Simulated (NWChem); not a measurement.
```tsv
	SMILES	formula	geometry optimised at
A	C1CCC1=O	C4H6O	B3LYP/6-31G* (spherical d)
B	C[SiH2]C(F)F	C2H6F2Si	PBE0/def2-SVP
C	CC(F)(F)[SiH3]	C2H6F2Si	PBE0/def2-SVP
D	F[Si](F)(C)C	C2H6F2Si	PBE0/def2-SVP
```

Task: Rank by dipole moment, lowest first, as NWChem gives it at Hartree-Fock/def2-SVP. Flexible species stand in one conformer each, which need not be the lowest.

Result: B (1.98 D), C (2.36 D), D (2.76 D), A (3.28 D)
